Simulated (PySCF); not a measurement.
# C2H9NSi2: NMR shifts at several levels of theory, part 2 of 2

PySCF 2.14.0. Atoms count from 0.

### 8 Nuclear shieldings: PBE0/cc-pVTZ

The job: settings as JSON, then the geometry in Å.

```
{"job": {"kind": "nmr", "xc": "PBE0", "basis": "cc-pVTZ", "pop": true}, "charge": 0, "multiplicity": 1}
C     -2.361873    -0.562690     0.802626
N     -1.192281    -0.571768     0.331898
Si    -0.623130     0.380053    -1.033724
C      0.874144     1.343064    -0.457831
Si     2.063648     0.338698     0.610151
H     -3.198027     0.051742     0.400848
H     -2.623051    -1.194352     1.672670
H     -0.227290    -0.587770    -2.098982
H     -1.698816     1.285975    -1.567864
H      1.413483     1.718668    -1.343949
H      0.547207     2.225590     0.117863
H      1.489372     0.098883     1.965718
H      2.366003    -0.974543    -0.036743
H      3.352006     1.084454     0.771482
```

Method: GIAO PBE0/cc-pVTZ NMR shielding, non-relativistic, gas phase.

The log of the run:

```text
coarse grid: 12064 points
cycle   1  E = -714.9534961943  dE =  1.105e-01  |g| = 4.836e-01  |ddm| = 6.765e+00
cycle   2  E = -714.8616761105  dE =  9.182e-02  |g| = 7.886e-01  |ddm| = 1.683e+00
cycle   3  E = -715.0049393258  dE = -1.433e-01  |g| = 1.235e-01  |ddm| = 1.045e+00
cycle   4  E = -715.0079020027  dE = -2.963e-03  |g| = 4.253e-02  |ddm| = 2.006e-01
cycle   5  E = -715.0083278177  dE = -4.258e-04  |g| = 7.806e-03  |ddm| = 6.699e-02
cycle   6  E = -715.0083427122  dE = -1.489e-05  |g| = 2.464e-03  |ddm| = 1.526e-02
cycle   7  E = -715.0083442567  dE = -1.545e-06  |g| = 4.583e-04  |ddm| = 4.511e-03
final grid: 105608 points
cycle   8  E = -715.0144443786  dE = -3.661e-05  |g| = 6.406e-03  |ddm| = 7.708e-02
cycle   9  E = -715.0144386816  dE =  5.697e-06  |g| = 8.042e-03  |ddm| = 2.261e-02
cycle  10  E = -715.0144536133  dE = -1.493e-05  |g| = 1.333e-03  |ddm| = 1.245e-02
cycle  11  E = -715.0144539965  dE = -3.832e-07  |g| = 3.014e-04  |ddm| = 1.824e-03
cycle  12  E = -715.0144540157  dE = -1.918e-08  |g| = 7.955e-05  |ddm| = 4.241e-04
cycle  13  E = -715.0144540173  dE = -1.609e-09  |g| = 2.556e-05  |ddm| = 1.548e-04
cycle  14  E = -715.0144540175  dE = -1.545e-10  |g| = 3.671e-06  |ddm| = 4.060e-05
converged SCF energy = -715.0144540175

GIAO shielding tensors (ppm)
atom      isotropic    diamagn.    paramagn.     s11        s22        s33       span
  0 C       14.180     252.049    -237.869    -83.171      0.675    125.035    208.206
  1 N     -149.229     321.279    -470.508   -537.061   -186.844    276.216    813.277
  2 Si     371.544     888.944    -517.401    321.872    374.134    418.624     96.752
  3 C      197.523     238.855     -41.332    188.855    195.861    207.852     18.998
  4 Si     421.550     886.019    -464.469    396.738    404.756    463.154     66.416
  5 H       22.452      29.156      -6.704     20.323     21.899     25.134      4.811
  6 H       22.662      29.470      -6.808     21.701     22.331     23.955      2.254
  7 H       26.243      30.540      -4.297     23.887     24.471     30.371      6.484
  8 H       26.245      29.901      -3.655     23.378     24.453     30.905      7.527
  9 H       31.327      28.240       3.087     26.817     28.405     38.759     11.943
 10 H       31.156      29.158       1.997     26.877     28.501     38.089     11.212
 11 H       27.273      30.044      -2.771     23.877     25.815     32.127      8.250
 12 H       27.073      29.945      -2.872     24.102     25.463     31.653      7.550
 13 H       27.155      28.095      -0.940     23.975     25.052     32.439      8.465
```

Run time: 32 s. Hardware: 1 thread of Arm Neoverse V2, shared host; peak memory 1.1 GiB.

This run: δ C0 173.1, C3 -10.2, N1 416.0, Si2 -11.5, H5 8.84, H6 8.63 ppm.

### 9 Nuclear shieldings: PBE0/aug-cc-pVDZ

Same as in step 8 but for these lines:

```diff
@@ -1,2 +1,2 @@
-{"job": {"kind": "nmr", "xc": "PBE0", "basis": "cc-pVTZ", "pop": true}, "charge": 0, "multiplicity": 1}
+{"job": {"kind": "nmr", "xc": "PBE0", "basis": "aug-cc-pVDZ", "pop": true}, "charge": 0, "multiplicity": 1}
 C     -2.361873    -0.562690     0.802626
```

Level: GIAO PBE0/aug-cc-pVDZ NMR shielding, non-relativistic, gas phase.

The log of the run:

```text
coarse grid: 12064 points
cycle   1  E = -714.8827252494  dE =  1.575e-01  |g| = 4.547e-01  |ddm| = 7.987e+00
cycle   2  E = -714.7931982918  dE =  8.953e-02  |g| = 7.577e-01  |ddm| = 1.831e+00
cycle   3  E = -714.9313908620  dE = -1.382e-01  |g| = 1.111e-01  |ddm| = 1.070e+00
cycle   4  E = -714.9340521572  dE = -2.661e-03  |g| = 3.594e-02  |ddm| = 2.265e-01
cycle   5  E = -714.9343770202  dE = -3.249e-04  |g| = 6.854e-03  |ddm| = 8.023e-02
cycle   6  E = -714.9343910202  dE = -1.400e-05  |g| = 2.050e-03  |ddm| = 1.919e-02
cycle   7  E = -714.9343921675  dE = -1.147e-06  |g| = 4.046e-04  |ddm| = 4.718e-03
final grid: 105608 points
cycle   8  E = -714.9503127348  dE = -1.305e-05  |g| = 6.079e-03  |ddm| = 1.157e-01
cycle   9  E = -714.9503067386  dE =  5.996e-06  |g| = 7.821e-03  |ddm| = 2.639e-02
cycle  10  E = -714.9503223232  dE = -1.558e-05  |g| = 1.289e-03  |ddm| = 1.386e-02
cycle  11  E = -714.9503227058  dE = -3.826e-07  |g| = 1.943e-04  |ddm| = 1.871e-03
cycle  12  E = -714.9503227138  dE = -7.990e-09  |g| = 6.946e-05  |ddm| = 4.254e-04
cycle  13  E = -714.9503227151  dE = -1.305e-09  |g| = 1.815e-05  |ddm| = 1.616e-04
cycle  14  E = -714.9503227152  dE = -8.890e-11  |g| = 3.189e-06  |ddm| = 4.636e-05
converged SCF energy = -714.9503227152

GIAO shielding tensors (ppm)
atom      isotropic    diamagn.    paramagn.     s11        s22        s33       span
  0 C       28.056     237.192    -209.136    -65.121     13.829    135.459    200.579
  1 N     -123.384     283.441    -406.825   -490.717   -157.645    278.210    768.927
  2 Si     429.994     890.955    -460.961    380.978    431.802    477.203     96.225
  3 C      205.383     196.644       8.739    197.604    203.901    214.645     17.041
  4 Si     481.861     890.659    -408.798    461.280    466.141    518.161     56.881
  5 H       22.349      33.260     -10.911     20.202     21.830     25.016      4.814
  6 H       22.510      35.019     -12.508     21.692     22.193     23.646      1.955
  7 H       26.202      27.711      -1.509     23.821     24.269     30.516      6.695
  8 H       26.223      28.164      -1.941     23.274     24.355     31.040      7.766
  9 H       31.344      34.637      -3.293     26.761     28.501     38.770     12.010
 10 H       31.177      30.526       0.651     26.787     28.592     38.153     11.366
 11 H       27.263      28.576      -1.313     23.750     25.758     32.282      8.532
 12 H       27.095      29.141      -2.047     23.974     25.458     31.852      7.878
 13 H       27.174      26.730       0.444     23.886     24.987     32.649      8.763
```

Run time: 20 s. Hardware: 1 thread of Arm Neoverse V2, shared host; peak memory 0.95 GiB.

Key values: δ C0 167.1, C3 -10.3, N1 393.2, Si2 -13.3, H5 9.05, H6 8.88 ppm.

### 10 NMR shieldings: PBE0/IGLO-III

Same as in step 9 but for these lines:

```diff
@@ -1,2 +1,2 @@
-{"job": {"kind": "nmr", "xc": "PBE0", "basis": "aug-cc-pVDZ", "pop": true}, "charge": 0, "multiplicity": 1}
+{"job": {"kind": "nmr", "xc": "PBE0", "basis": "IGLO-III", "pop": true}, "charge": 0, "multiplicity": 1}
 C     -2.361873    -0.562690     0.802626
```

With the program's defaults for keys left out, this is: GIAO PBE0/IGLO-III NMR shielding, non-relativistic, gas phase.

The log of the run:

```text
coarse grid: 12064 points
cycle   1  E = -714.9581308386  dE =  7.471e-02  |g| = 5.041e-01  |ddm| = 2.538e+00
cycle   2  E = -714.8652190933  dE =  9.291e-02  |g| = 7.974e-01  |ddm| = 8.255e-01
cycle   3  E = -715.0089699239  dE = -1.438e-01  |g| = 1.396e-01  |ddm| = 5.709e-01
cycle   4  E = -715.0125497282  dE = -3.580e-03  |g| = 4.809e-02  |ddm| = 8.262e-02
cycle   5  E = -715.0130837104  dE = -5.340e-04  |g| = 9.280e-03  |ddm| = 3.337e-02
cycle   6  E = -715.0131019040  dE = -1.819e-05  |g| = 2.520e-03  |ddm| = 7.235e-03
cycle   7  E = -715.0131034917  dE = -1.588e-06  |g| = 5.780e-04  |ddm| = 1.943e-03
final grid: 105608 points
cycle   8  E = -715.0196943015  dE = -6.364e-05  |g| = 6.610e-03  |ddm| = 3.173e-02
cycle   9  E = -715.0196886931  dE =  5.608e-06  |g| = 8.035e-03  |ddm| = 9.110e-03
cycle  10  E = -715.0197033230  dE = -1.463e-05  |g| = 1.445e-03  |ddm| = 5.378e-03
cycle  11  E = -715.0197037144  dE = -3.914e-07  |g| = 5.469e-04  |ddm| = 8.657e-04
cycle  12  E = -715.0197037796  dE = -6.520e-08  |g| = 9.303e-05  |ddm| = 2.914e-04
cycle  13  E = -715.0197037815  dE = -1.899e-09  |g| = 3.092e-05  |ddm| = 7.356e-05
cycle  14  E = -715.0197037817  dE = -2.294e-10  |g| = 3.802e-06  |ddm| = 2.005e-05
converged SCF energy = -715.0197037817

GIAO shielding tensors (ppm)
atom      isotropic    diamagn.    paramagn.     s11        s22        s33       span
  0 C        5.908     250.242    -244.335    -93.594     -8.865    120.181    213.775
  1 N     -163.834     328.324    -492.159   -560.200   -203.996    272.692    832.892
  2 Si     364.345     892.780    -528.436    315.470    366.007    411.557     96.087
  3 C      193.339     251.891     -58.552    184.711    191.953    203.352     18.641
  4 Si     415.110     886.911    -471.802    394.011    397.019    454.299     60.288
  5 H       22.511      28.960      -6.449     20.476     21.988     25.071      4.595
  6 H       22.662      29.410      -6.748     21.744     22.417     23.826      2.081
  7 H       26.181      30.226      -4.045     23.921     24.445     30.177      6.256
  8 H       26.211      29.859      -3.648     23.401     24.452     30.779      7.378
  9 H       31.373      27.866       3.508     26.936     28.545     38.639     11.703
 10 H       31.199      28.847       2.352     26.993     28.631     37.971     10.978
 11 H       27.226      30.024      -2.798     23.914     25.813     31.951      8.038
 12 H       27.025      29.773      -2.747     24.096     25.448     31.531      7.435
 13 H       27.112      28.324      -1.211     23.992     25.051     32.294      8.302
```

Run time: 30 s. Hardware: 1 thread of Arm Neoverse V2, shared host; peak memory 1.1 GiB.

Key values: δ C0 177.9, C3 -9.6, N1 424.4, Si2 -19.0, H5 8.86, H6 8.71 ppm.

### 11 NMR shieldings: PBE0/pcSseg-0

Same as in step 10 but for these lines:

```diff
@@ -1,2 +1,2 @@
-{"job": {"kind": "nmr", "xc": "PBE0", "basis": "IGLO-III", "pop": true}, "charge": 0, "multiplicity": 1}
+{"job": {"kind": "nmr", "xc": "PBE0", "basis": "pcSseg-0", "pop": true}, "charge": 0, "multiplicity": 1}
 C     -2.361873    -0.562690     0.802626
```

Method: GIAO PBE0/pcSseg-0 NMR shielding, non-relativistic, gas phase.

The log of the run:

```text
coarse grid: 12064 points
cycle   1  E = -713.8240768753  dE =  9.039e-02  |g| = 4.275e-01  |ddm| = 3.620e+00
cycle   2  E = -713.7459573388  dE =  7.812e-02  |g| = 7.248e-01  |ddm| = 1.271e+00
cycle   3  E = -713.8689172999  dE = -1.230e-01  |g| = 9.804e-02  |ddm| = 8.205e-01
cycle   4  E = -713.8710295306  dE = -2.112e-03  |g| = 3.136e-02  |ddm| = 1.175e-01
cycle   5  E = -713.8712626950  dE = -2.332e-04  |g| = 6.468e-03  |ddm| = 3.973e-02
cycle   6  E = -713.8712748621  dE = -1.217e-05  |g| = 1.268e-03  |ddm| = 1.158e-02
cycle   7  E = -713.8712752908  dE = -4.287e-07  |g| = 3.782e-04  |ddm| = 2.204e-03
final grid: 105608 points
cycle   8  E = -713.9312778907  dE = -9.205e-06  |g| = 3.657e-03  |ddm| = 1.576e-02
cycle   9  E = -713.9312766975  dE =  1.193e-06  |g| = 4.283e-03  |ddm| = 9.706e-03
cycle  10  E = -713.9312813350  dE = -4.638e-06  |g| = 5.754e-04  |ddm| = 5.347e-03
cycle  11  E = -713.9312814102  dE = -7.519e-08  |g| = 1.448e-04  |ddm| = 5.812e-04
cycle  12  E = -713.9312814142  dE = -4.012e-09  |g| = 5.679e-05  |ddm| = 1.848e-04
cycle  13  E = -713.9312814150  dE = -8.245e-10  |g| = 8.026e-06  |ddm| = 8.234e-05
converged SCF energy = -713.9312814150

GIAO shielding tensors (ppm)
atom      isotropic    diamagn.    paramagn.     s11        s22        s33       span
  0 C       11.796     251.781    -239.985    -88.056     -4.173    127.616    215.672
  1 N     -178.025     335.997    -514.022   -653.666   -179.861    299.453    953.119
  2 Si     384.185     879.406    -495.221    314.226    381.512    456.818    142.592
  3 C      210.460     262.339     -51.879    200.178    208.862    222.341     22.163
  4 Si     455.233     878.942    -423.709    422.722    427.454    515.522     92.800
  5 H       23.658      28.078      -4.420     21.255     24.283     25.437      4.182
  6 H       23.617      27.876      -4.259     22.861     23.373     24.618      1.756
  7 H       27.189      29.183      -1.994     24.123     25.077     32.366      8.243
  8 H       27.446      29.507      -2.061     23.875     25.280     33.183      9.307
  9 H       33.516      33.470       0.046     27.527     30.092     42.930     15.402
 10 H       33.062      33.131      -0.069     27.626     30.219     41.341     13.715
 11 H       28.917      28.635       0.281     24.444     27.678     34.627     10.183
 12 H       28.607      28.618      -0.012     25.217     27.026     33.577      8.360
 13 H       28.691      29.030      -0.338     24.717     26.642     34.716      9.999
```

Run time: 4.7 s. Hardware: 1 thread of Arm Neoverse V2, shared host; peak memory 0.46 GiB.

Key values: δ C0 181.7, C3 -16.9, N1 444.0, Si2 -35.7, H6 9.21, H5 9.17 ppm.

### 12 Shielding tensors: PBE0/pcSseg-2

Same as in step 11 but for these lines:

```diff
@@ -1,2 +1,2 @@
-{"job": {"kind": "nmr", "xc": "PBE0", "basis": "pcSseg-0", "pop": true}, "charge": 0, "multiplicity": 1}
+{"job": {"kind": "nmr", "xc": "PBE0", "basis": "pcSseg-2", "pop": true}, "charge": 0, "multiplicity": 1}
 C     -2.361873    -0.562690     0.802626
```

With the program's defaults for keys left out, this is: GIAO PBE0/pcSseg-2 NMR shielding, non-relativistic, gas phase.

The log of the run:

```text
coarse grid: 12064 points
cycle   1  E = -714.9620335538  dE =  9.515e-02  |g| = 4.895e-01  |ddm| = 2.607e+00
cycle   2  E = -714.8686461365  dE =  9.339e-02  |g| = 7.924e-01  |ddm| = 9.396e-01
cycle   3  E = -715.0136656850  dE = -1.450e-01  |g| = 1.288e-01  |ddm| = 6.646e-01
cycle   4  E = -715.0169001283  dE = -3.234e-03  |g| = 4.111e-02  |ddm| = 8.623e-02
cycle   5  E = -715.0172998912  dE = -3.998e-04  |g| = 8.482e-03  |ddm| = 3.137e-02
cycle   6  E = -715.0173156849  dE = -1.579e-05  |g| = 2.401e-03  |ddm| = 7.956e-03
cycle   7  E = -715.0173171409  dE = -1.456e-06  |g| = 4.795e-04  |ddm| = 2.328e-03
final grid: 105608 points
cycle   8  E = -715.0282992580  dE = -5.636e-05  |g| = 6.022e-03  |ddm| = 2.742e-02
cycle   9  E = -715.0282944562  dE =  4.802e-06  |g| = 7.443e-03  |ddm| = 9.827e-03
cycle  10  E = -715.0283077112  dE = -1.326e-05  |g| = 1.224e-03  |ddm| = 5.826e-03
cycle  11  E = -715.0283079878  dE = -2.766e-07  |g| = 5.021e-04  |ddm| = 9.217e-04
cycle  12  E = -715.0283080419  dE = -5.412e-08  |g| = 7.616e-05  |ddm| = 2.884e-04
cycle  13  E = -715.0283080431  dE = -1.138e-09  |g| = 3.193e-05  |ddm| = 7.409e-05
cycle  14  E = -715.0283080433  dE = -2.454e-10  |g| = 3.758e-06  |ddm| = 2.494e-05
converged SCF energy = -715.0283080433

GIAO shielding tensors (ppm)
atom      isotropic    diamagn.    paramagn.     s11        s22        s33       span
  0 C        4.752     249.800    -245.048    -95.471    -10.280    120.007    215.477
  1 N     -166.286     331.097    -497.383   -566.018   -206.398    273.557    839.575
  2 Si     358.483     878.602    -520.119    307.915    360.175    407.359     99.444
  3 C      194.387     248.853     -54.466    185.540    192.925    204.696     19.157
  4 Si     409.977     877.829    -467.852    387.648    391.817    450.466     62.818
  5 H       22.448      29.021      -6.573     20.373     21.911     25.060      4.688
  6 H       22.586      29.358      -6.772     21.576     22.324     23.858      2.282
  7 H       26.188      29.747      -3.559     23.904     24.468     30.191      6.288
  8 H       26.266      29.460      -3.194     23.474     24.524     30.800      7.326
  9 H       31.268      29.665       1.602     26.698     28.356     38.748     12.050
 10 H       31.085      30.673       0.412     26.741     28.435     38.079     11.338
 11 H       27.197      29.205      -2.007     23.829     25.826     31.937      8.108
 12 H       27.006      28.952      -1.945     24.056     25.417     31.546      7.490
 13 H       27.139      27.895      -0.756     24.009     25.085     32.323      8.314
```

Run time: 42 s. Hardware: 1 thread of Arm Neoverse V2, shared host; peak memory 1.3 GiB.

In short: δ C0 179.4, C3 -10.3, N1 428.0, Si2 -17.2, H5 8.80, H6 8.66 ppm.

### 13 Run by run: NMR shifts

Shifts (ppm) of some atoms, chosen among heavy atoms and hydrogens apart, with basis size and wall time:

```
               run     C0     C3    H5    H6     N1    Si2     Si4  functions   time
       PBE0/6-31G*  160.7  -10.1  8.51  8.39  366.4    2.7   -39.1         96  7.3 s
PBE0/6-311+G(2d,p)  172.6   -8.8  8.92  8.72  410.8  -15.7   -67.7        205   19 s
     PBE0/def2-SVP  164.9  -11.0  8.39  8.24  395.1  -25.2   -69.9        123  8.5 s
    PBE0/def2-TZVP  174.4   -9.4  8.90  8.68  418.5  -17.2   -68.7        221   23 s
      PBE0/cc-pVDZ  165.7   -9.5  8.71  8.53  393.6  -16.5   -61.6        123  9.6 s
      PBE0/cc-pVTZ  173.1  -10.2  8.84  8.63  416.0  -11.5   -61.6        284   32 s
  PBE0/aug-cc-pVDZ  167.1  -10.3  9.05  8.88  393.2  -13.3   -65.1        204   20 s
     PBE0/IGLO-III  177.9   -9.6  8.86  8.71  424.4  -19.0   -69.8        283   30 s
     PBE0/pcSseg-0  181.7  -16.9  9.17  9.21  444.0  -35.7  -106.7         71  4.7 s
     PBE0/pcSseg-2  179.4  -10.3  8.80  8.66  428.0  -17.2   -68.7        320   42 s
```

### 14 Outcome

The summary covers parts 1 to 2.

| quantity | value |
| --- | --- |
| point group | C1 |
| rotational constants (main isotopes) | 5.15, 1.70, 1.39 GHz |
| ¹³C shifts against TMS (PBE0/6-31G*) | 160.7, -10.1 ppm |
| ¹H shifts against TMS (PBE0/6-31G*, means over atoms taken as alike) | 8.51, 8.39, 5.30, 4.29, -0.18 ppm |
| ¹⁵N shifts against NH3 (PBE0/6-31G*) | 366.4 ppm |
| ²⁹Si shifts against TMS (PBE0/6-31G*) | 2.7, -39.1 ppm |
| range of the shift of N1 | 366.4 to 444.0 ppm |

In words: Single values in the summary come from the first run of each kind that ended normally (PBE0/6-31G*), which need not be the best level. Over 9 steps the energy fell by 0.283 eV; of the close pairs, Si2–C3 changed most, 1.947 to 1.871 Å. At PBE0/6-31G*: Shielding is most anisotropic at N1 (span 749 ppm, paramagnetic term -432 ppm). Across the 10 runs the shift of N1 moves most, between 366.4 (PBE0/6-31G*) and 444.0 ppm (PBE0/pcSseg-0).
